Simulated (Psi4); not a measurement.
**C2H3ClCuN (SMILES CC#[N+][Cu-][Cl]), step by step**

Wanted: a structure relaxation (PBE-D4/def2-SVP), then a structure relaxation (PBE0-D4/def2-TZVP) of C2H3ClCuN. The job is set up through a Python script.

The results are computed with Psi4 1.11.

### Step 1. The molecule

C2H3ClCuN: 8 atoms, total charge 0, spin state singlet. As SMILES, `CC#[N+][Cu-][Cl]`. The shape comes from GFN2-xTB, rattled, which is rough for such elements, and wasn't checked as a minimum. The run starts from this shape.

Bond lengths: C1–C2 1.387 Å, C2–N3 1.206 Å, N3–Cu4 1.744 Å, Cu4–Cl5 1.936 Å, C1–H6 1.067 Å, C1–H7 1.069 Å, C1–H8 1.074 Å. Angles: C1–C2–N3 177.4°, C2–N3–Cu4 176.6°, N3–Cu4–Cl5 178.4°, C2–C1–H6 108.6°, C2–C1–H7 108.4°, C2–C1–H8 111.3°, H6–C1–H7 110.1°, H6–C1–H8 108.7°, H7–C1–H8 109.7°.

### Step 2. A geometry optimisation at PBE-D4/def2-SVP (density fitting) (run 1)

Contents of run.py:

```python
import psi4

psi4.set_memory('3300 MB')
psi4.set_num_threads(2)
psi4.core.set_output_file('psi4.out', False)

molecule = psi4.geometry("""
0 1
C     -0.739840    -1.537118     0.060291
C     -0.095627    -0.309300     0.018039
N      0.450335     0.761754    -0.071602
Cu     1.188084     2.341293    -0.118525
Cl     2.018812     4.090420    -0.117608
H     -1.380118    -1.556269     0.914121
H      0.000284    -2.304041     0.139340
H     -1.334000    -1.695917    -0.819641
symmetry c1
""")

psi4.set_options({
    'basis': 'def2-SVP',
    'reference': 'rks',
    'scf_type': 'df',
    'geom_maxiter': 40,
    'max_force_g_convergence': 0.0005,
    'opt_coordinates': 'both',
})

E, wfn = psi4.optimize("pbe-d4", return_wfn=True)
print('E =', round(E, 9))
print(molecule.to_string(dtype='xyz', units='Angstrom'))
```

Launch:

```console
python run.py
```

psi4.out:

```text
gradient() will perform analytic gradient computation.

   => Loading Basis Set <=

    Name: DEF2-SVP
    Role: ORBITAL
    Keyword: BASIS

   => PBE-D4(BJ,EEQ)ATM: Empirical Dispersion <=

        a1 =       0.385750
        a2 =       4.806885
       alp =      16.000000
        s6 =       1.000000
        s8 =       0.959481
        s9 =       1.000000
        ga =       3.000000
        gc =       2.000000
        wf =       6.000000

         ---------------------------------------------------------
                                   SCF
                              RKS Reference
                        2 Threads,   3147 MiB Core
         ---------------------------------------------------------

  ==> Geometry <==

    Molecular point group: c1
    Full point group: C1

    Geometry (in Angstrom), charge = 0, multiplicity = 1:

       Center              X                  Y                   Z               Mass
    ------------   -----------------  -----------------  -----------------  -----------------
         C           -1.739707472293    -3.504252057797     0.142338046195    12.000000000000
         C           -1.095494472293    -2.276434057797     0.100086046195    12.000000000000
         N           -0.549532472293    -1.205380057797     0.010445046195    14.003074004430
[... 4 lines of this table left out ...]
         H           -2.333867472293    -3.663051057797    -0.737593953805     1.007825032230

  Running in c1 symmetry.

  Rotational constants: A =      5.22588  B =      0.03082  C =      0.03082 [cm^-1]
  Rotational constants: A = 156668.00210  B =    924.09705  C =    923.93331 [MHz]
  Nuclear repulsion =  358.045456823472250

  Charge       = 0
  Multiplicity = 1
  Electrons    = 68
  Nalpha       = 34
  Nbeta        = 34

  ==> Algorithm <==

  SCF Algorithm Type is DF.
  DIIS enabled.
  MOM disabled.
  Fractional occupation disabled.
  Guess Type is SAD.
  Energy threshold   = 1.00e-08
  Density threshold  = 1.00e-08
  Integral threshold = 1.00e-12

  ==> Primary Basis <==

  Basis Set: DEF2-SVP
    Blend: DEF2-SVP
    Number of shells: 46
    Number of basis functions: 106
    Number of Cartesian functions: 115
    Spherical Harmonics?: true
    Max angular momentum: 3

  ==> DFT Potential <==

   => LibXC <=

    Version 7.1.2

   => Composite Functional: PBE-D4BJEEQATM <=

    PBE GGA Exchange-Correlation Functional

    Deriv               =              1
    GGA                 =           TRUE
    Meta                =          FALSE

    Exchange Hybrid     =          FALSE
    MP2 Hybrid          =          FALSE

   => Exchange Functionals <=

    1.0000     XC_GGA_X_PBE

   => Correlation Functionals <=

    1.0000     XC_GGA_C_PBE

   => LibXC Density Thresholds  <==

    XC_GGA_C_PBE:  1.00E-12
    XC_GGA_X_PBE:  1.00E-15

   => Molecular Quadrature <=

    Radial Scheme          =       TREUTLER
    Pruning Scheme         =           NONE
    Nuclear Scheme         =       TREUTLER

    Blocking Scheme        =         OCTREE
    BS radius alpha        =              1
    Pruning alpha          =              1
    Radial Points          =             75
    Spherical Points       =            302
    Total Points           =         173458
    Total Blocks           =           1393
    Max Points             =            256
    Max Functions          =             95
    Weights Tolerance      =       1.00E-15

   => Loading Basis Set <=

    Name: (DEF2-SVP AUX)
    Role: JKFIT
    Keyword: DF_BASIS_SCF

  ==> Integral Setup <==

  DFHelper Memory: AOs need 0.055 GiB; user supplied 1.982 GiB.
  SCF_SUBTYPE=INCORE selected. In-core MEM_DF algorithm will be used.
  Using in-core AOs.

  ==> MemDFJK: Density-Fitted J/K Matrices <==

    J tasked:                   Yes
    K tasked:                    No
    wK tasked:                   No
    Memory [MiB]:              2029
    Algorithm:                 Core
    Schwarz Cutoff:           1E-12
    Mask sparsity (%):      13.9551
    Fitting Condition:        1E-10

   => Auxiliary Basis Set <=

  Basis Set: (DEF2-SVP AUX)
    Blend: DEF2-UNIVERSAL-JKFIT
    Number of shells: 189
    Number of basis functions: 673
    Number of Cartesian functions: 863
    Spherical Harmonics?: true
    Max angular momentum: 6

  Cached 100.0% of DFT collocation blocks in 0.323 [GiB].

  Minimum eigenvalue in the overlap matrix is 9.3000587142E-04.
  Reciprocal condition number of the overlap matrix is 1.7313454118E-04.
    Using symmetric orthogonalization.

  ==> Pre-Iterations <==

  SCF Guess: Superposition of Atomic Densities via on-the-fly atomic UHF (no occupation information).

   -------------------------
    Irrep   Nso     Nmo
   -------------------------
     A        106     106
   -------------------------
    Total     106     106
   -------------------------

  ==> Iterations <==

                           Total Energy        Delta E     RMS |[F,P]|

[... 4 lines left out ...]
   @DF-RKS iter   4: -2229.67270998196818    1.41131e+00   2.32048e-02 DIIS/ADIIS
[... 4 lines left out ...]
   @DF-RKS iter   9: -2232.46716630265973   -1.74475e-03   7.62795e-05 DIIS
[... 4 lines left out ...]
   @DF-RKS iter  14: -2232.46719452647085   -2.63344e-09   1.18357e-07 DIIS
[... 35 lines left out ...]
  @DF-RKS Final Energy: -2232.46719452654588
[... 7 lines left out ...]
    Empirical Dispersion Energy =          -0.0059674243155240
[... 18 lines left out ...]
 Dipole Z            :         -0.5556738            0.6523791            0.0967053
[... 130 lines left out ...]
	  Convergence Criteria              o    5.00e-04 *             o             o             o~
[... 141 lines left out ...]
   @DF-RKS iter   2: -2232.42557112342502    4.80314e-02   3.39392e-03 DIIS/ADIIS
[... 4 lines left out ...]
   @DF-RKS iter   7: -2232.48031669598049   -1.30075e-06   3.75437e-06 DIIS
[... 4 lines left out ...]
   @DF-RKS iter  12: -2232.48031677307608   -4.54747e-13   7.93212e-10 DIIS
[... 18 lines left out ...]
    One-Electron Energy =               -3803.2603591905367466
[... 4 lines left out ...]
    Total Energy =                      -2232.4803167730760833
[... 107 lines left out ...]
	                                 ==> Convergence Check <==
[... 115 lines left out ...]
                           Total Energy        Delta E     RMS |[F,P]|
[... 5 lines left out ...]
   @DF-RKS iter   4: -2232.48377726925537   -3.12013e-04   1.18431e-04 DIIS/ADIIS
[... 4 lines left out ...]
   @DF-RKS iter   9: -2232.48384075508329   -4.84306e-10   5.45111e-08 DIIS
[... 15 lines left out ...]
  @DF-RKS Final Energy: -2232.48384075510512
[... 7 lines left out ...]
    Empirical Dispersion Energy =          -0.0058591148000497
[... 18 lines left out ...]
 Dipole Z            :         -0.5803616            0.6778066            0.0974451
[... 99 lines left out ...]
	  Convergence Criteria              o    5.00e-04 *             o             o             o
[... 110 lines left out ...]
   @DF-RKS iter   2: -2232.48087256230247    3.82438e-03   1.03643e-03 DIIS/ADIIS
[... 4 lines left out ...]
   @DF-RKS iter   7: -2232.48489628789639   -7.33794e-08   5.35020e-07 DIIS
[... 10 lines left out ...]
    Final Occupation by Irrep:
[... 12 lines left out ...]
    DFT Exchange-Correlation Energy =    -113.5722722617092870
[... 18 lines left out ...]
 Dipole Y            :         11.3907325          -14.7344092           -3.3436767
[... 98 lines left out ...]
	   Step    Total Energy     Delta E     Max Force     RMS Force      Max Disp      RMS Disp
[... 105 lines left out ...]
   @DF-RKS iter   1: -2232.48498236929208   -4.61072e-03   1.77766e-04 DIIS/ADIIS
[... 4 lines left out ...]
   @DF-RKS iter   6: -2232.48512758235529   -1.92639e-07   1.18680e-06 DIIS
[... 4 lines left out ...]
  Energy and wave function converged.
[... 18 lines left out ...]
    Two-Electron Energy =                1321.2380581958291259
[... 18 lines left out ...]
 Dipole X            :          5.6737722           -7.3351880           -1.6614158
[... 94 lines left out ...]
	Measures of convergence in internal coordinates in au.
[... 115 lines left out ...]
   @DF-RKS iter   0: -2232.48474600579630   -2.23248e+03   1.90556e-04
[... 4 lines left out ...]
   @DF-RKS iter   5: -2232.48517021163616   -1.25495e-07   2.78356e-06 DIIS
[... 4 lines left out ...]
  Energy and wave function converged.
[... 18 lines left out ...]
    Two-Electron Energy =                1320.6647277903955455
[... 18 lines left out ...]
 Dipole X            :          5.6818780           -7.3486911           -1.6668131
[... 182 lines left out ...]
                           Total Energy        Delta E     RMS |[F,P]|
[... 5 lines left out ...]
   @DF-RKS iter   4: -2232.48518310553254   -6.00944e-07   1.85672e-06 DIIS
[... 4 lines left out ...]
  Energy and wave function converged.
[... 18 lines left out ...]
    Virtual:

      35A     -0.065247    36A     -0.065118    37A     -0.016013
      38A      0.016414    39A      0.066995    40A      0.067129
      41A      0.099852    42A      0.108841    43A      0.112435
[... 20 lines of this table left out ...]
     104A      5.660865   105A      5.660874   106A      5.697477

    Final Occupation by Irrep:
              A
    DOCC [    34 ]
    NA   [    34 ]
    NB   [    34 ]

  @DF-RKS Final Energy: -2232.48518312201986

   => Energetics <=

    Nuclear Repulsion Energy =            341.9519813612270127
    One-Electron Energy =               -3781.3229722963096719
    Two-Electron Energy =                1320.4602305741825603
    DFT Exchange-Correlation Energy =    -113.5686451969307313
    Empirical Dispersion Energy =          -0.0057775641889297
    VV10 Nonlocal Energy =                  0.0000000000000000
    Total Energy =                      -2232.4851831220198619

Computation Completed

Properties will be evaluated at   0.000000,   0.000000,   0.000000 [a0]

Properties computed using the SCF density matrix

 Multipole Moments:

 ------------------------------------------------------------------------------------
     Multipole            Electronic (a.u.)      Nuclear  (a.u.)        Total (a.u.)
 ------------------------------------------------------------------------------------

 L = 1.  Multiply by 2.5417464519 to convert [e a0] to [Debye]
 Dipole X            :          5.6874429           -7.3560362           -1.6685932
 Dipole Y            :         11.4357827          -14.8260577           -3.3902751
 Dipole Z            :         -0.5685909            0.6711936            0.1026027
 Magnitude           :                                                    3.7800391

 ------------------------------------------------------------------------------------

	total time  =          4 seconds =       0.07 minutes

         ------------------------------------------------------------
                                   SCF GRAD
         ------------------------------------------------------------

  ==> Geometry <==

    Molecular point group: c1
    Full point group: C1

    Geometry (in Angstrom), charge = 0, multiplicity = 1:

       Center              X                  Y                   Z               Mass
    ------------   -----------------  -----------------  -----------------  -----------------
         C           -1.787167346258    -3.609333787359     0.150600269265    12.000000000000
         C           -1.130372290154    -2.317846656298     0.095652860426    12.000000000000
         N           -0.603097104179    -1.271891307141     0.027419971754    14.003074004430
[... 4 lines of this table left out ...]
         H           -2.392515963734    -3.770055625498    -0.764466867322     1.007825032230

  Nuclear repulsion =  341.951981361227013

   => Molecular Quadrature <=

    Radial Scheme          =       TREUTLER
    Pruning Scheme         =           NONE
    Nuclear Scheme         =       TREUTLER

    Blocking Scheme        =         OCTREE
    BS radius alpha        =              1
    Pruning alpha          =              1
    Radial Points          =             75
    Spherical Points       =            302
    Total Points           =         173659
    Total Blocks           =           1388
    Max Points             =            256
    Max Functions          =             95
    Weights Tolerance      =       1.00E-15

  -Total Gradient:
     Atom            X                  Y                   Z
    ------   -----------------  -----------------  -----------------
       1        0.000117686612    -0.000330107850    -0.000671902208
       2       -0.000143767578     0.000391296224     0.001233410947
       3        0.000408140149    -0.000380915067    -0.000397916539
[... 4 lines of this table left out ...]
       8        0.000077820334     0.000191801798     0.000128906447

	total time  =          1 seconds =       0.02 minutes

    			-----------------------------------------

    			 OPTKING 3.0: for geometry optimizations

    			        with contributions from

    			-----------------------------------------

	                            ===> Fragment 1 <==

	 Z (Atomic Numbers)          Masses                          Geom
	       6.000000            12.000000         -3.37725682 -6.82065235  0.28459326
	       6.000000            12.000000         -2.13609405 -4.38009538  0.18075771
	       7.000000            14.003074         -1.13968835 -2.40352623  0.05181624
[... 4 lines of this table left out ...]
	       1.000000             1.007825         -4.52119992 -7.12437261 -1.44463301

	 - Coordinate -           - BOHR/RAD -       - ANG/DEG -
	 R(1,2)           =         2.739997           1.449944
	 R(1,6)           =         2.095697           1.108995
	 R(1,7)           =         2.095320           1.108796
[... 47 lines of this table left out ...]
	 D(5,4,1,8)       =         2.351830         134.749957

	        --- Internal Coordinate Step in ANG or DEG, aJ/ANG or AJ/DEG ---
	-------------------------------------------------------------------------------
	           Coordinate      Previous         Force          Change          New
	           ----------      --------        ------          ------        ------
	               R(1,2)       1.44994       -0.00048       -0.00011       1.44983
	               R(1,6)       1.10900        0.00028        0.00005       1.10904
	               R(1,7)       1.10880        0.00072        0.00007       1.10887
[... 47 lines of this table left out ...]
	           D(5,4,1,8)     134.74996        0.00000       -0.84840     133.90156
	-------------------------------------------------------------------------------

	                                 ==> Convergence Check <==

	Measures of convergence in internal coordinates in au.

	Criteria marked as inactive (o), active & met (*), and active & unmet ( ).

	----------------------------------------------------------------------------------------------~
	   Step    Total Energy     Delta E     Max Force     RMS Force      Max Disp      RMS Disp   ~
	----------------------------------------------------------------------------------------------~
	  Convergence Criteria              o    5.00e-04 *             o             o             o~
	----------------------------------------------------------------------------------------------~
	     1   -2232.48518312   -2.23e+03 o    4.83e-04 *    1.59e-04 o    1.54e-02 o    3.86e-03 o  ~
	----------------------------------------------------------------------------------------------

Next Geometry in Ang
	Fragment 1 (Ang)

	    C  -1.7873952655  -3.6095438582   0.1501927660
	    C  -1.1311531963  -2.3178802711   0.0957075364
	    N  -0.6041256028  -1.2716589606   0.0288879591
[... 4 lines of this table left out ...]
	    H  -2.3927586363  -3.7713609682  -0.7647310211

    Final optimized geometry and variables:
    Molecular point group: c1
    Full point group: C1

    Geometry (in Angstrom), charge = 0, multiplicity = 1:

    C           -1.787167346258    -3.609333787359     0.150600269265
    C           -1.130372290154    -2.317846656298     0.095652860426
    N           -0.603097104179    -1.271891307141     0.027419971754
[... 4 lines of this table left out ...]
    H           -2.392515963734    -3.770055625498    -0.764466867322

[set-up sections that repeat, and orbital energies of the middle runs, are left out above]
```

Standard output:

```text
Some dependencies such as QCElemental have not yet finished migration to pydantic v2. If issues are encountered please downgrade pydantic or upgrade QCElemental as appropriate
	Previous geometry is closer to target in internal coordinates, so using that one.

	Best geometry has RMS(Delta(q)) = 6.99e-05

Interior angle of 179.1 for bend B((0, 1, 3)) can't work in good torsion
AlgError: Exception created. Mesg: Could not compute T((0, 1, 3, 4)). Problem computing interior bend.
AlgError: Linear bends detected.
(0, 1, 3)
AlgError: Exception created. Mesg: Tors.q: unable to compute torsion value
AlgError: Linear bends detected.
 L(1,2,4)
 l(1,2,4)
 Caught AlgError exception

Interior angle of   0.6 for bend B([1, 0, 3]) can't work in good torsion
AlgError: Exception created. Mesg: Could not compute T([1, 0, 3, 4]). Problem computing interior bend.
AlgError: Linear bends detected.
[1, 0, 3]
 Erasing history.

Optimizer: Optimization complete!
E = -2232.485183122
8
0 1 C2ClCuH3N
C                    -1.787167346258    -3.609333787359     0.150600269265
C                    -1.130372290154    -2.317846656298     0.095652860426
N                    -0.603097104179    -1.271891307141     0.027419971754
Cu                    0.180318363713     0.356478339355    -0.035235119352
Cl                    1.087959288737     2.243518760536    -0.046362935266
H                    -2.458739493400    -3.662975741617     1.031499520533
H                    -1.039014156533    -4.423949470303     0.228677488667
H                    -2.392515963734    -3.770055625498    -0.764466867322
```

Run time: 47 s. Hardware: 2 threads of Intel Xeon Platinum 8259CL at 2.50GHz (Skylake/Cascade Lake), shared host; peak memory 0.71 GiB.

The path in brief:

```
step  energy from the first frame kept (eV)  largest force (eV/Å)
   0                                 0.0000                5.8606
   1                                -0.3571                1.7944
   2                                -0.4530                0.7895
   3                                -0.4817                0.2842
   4                                -0.4880                0.1543
   5                                -0.4891                0.0740
   6                                -0.4895                0.0669
```

After the run. Bond lengths: C1–C2 1.450 Å, C2–N3 1.173 Å, N3–Cu4 1.808 Å, Cu4–Cl5 2.094 Å, C1–H6 1.109 Å, C1–H7 1.109 Å, C1–H8 1.109 Å. Angles: C1–C2–N3 178.8°, C2–N3–Cu4 178.3°, N3–Cu4–Cl5 178.3°, C2–C1–H6 110.3°, C2–C1–H7 110.6°, C2–C1–H8 110.2°, H6–C1–H7 108.5°, H6–C1–H8 108.5°, H7–C1–H8 108.7°.

(Part 1 of 2 ends here.)
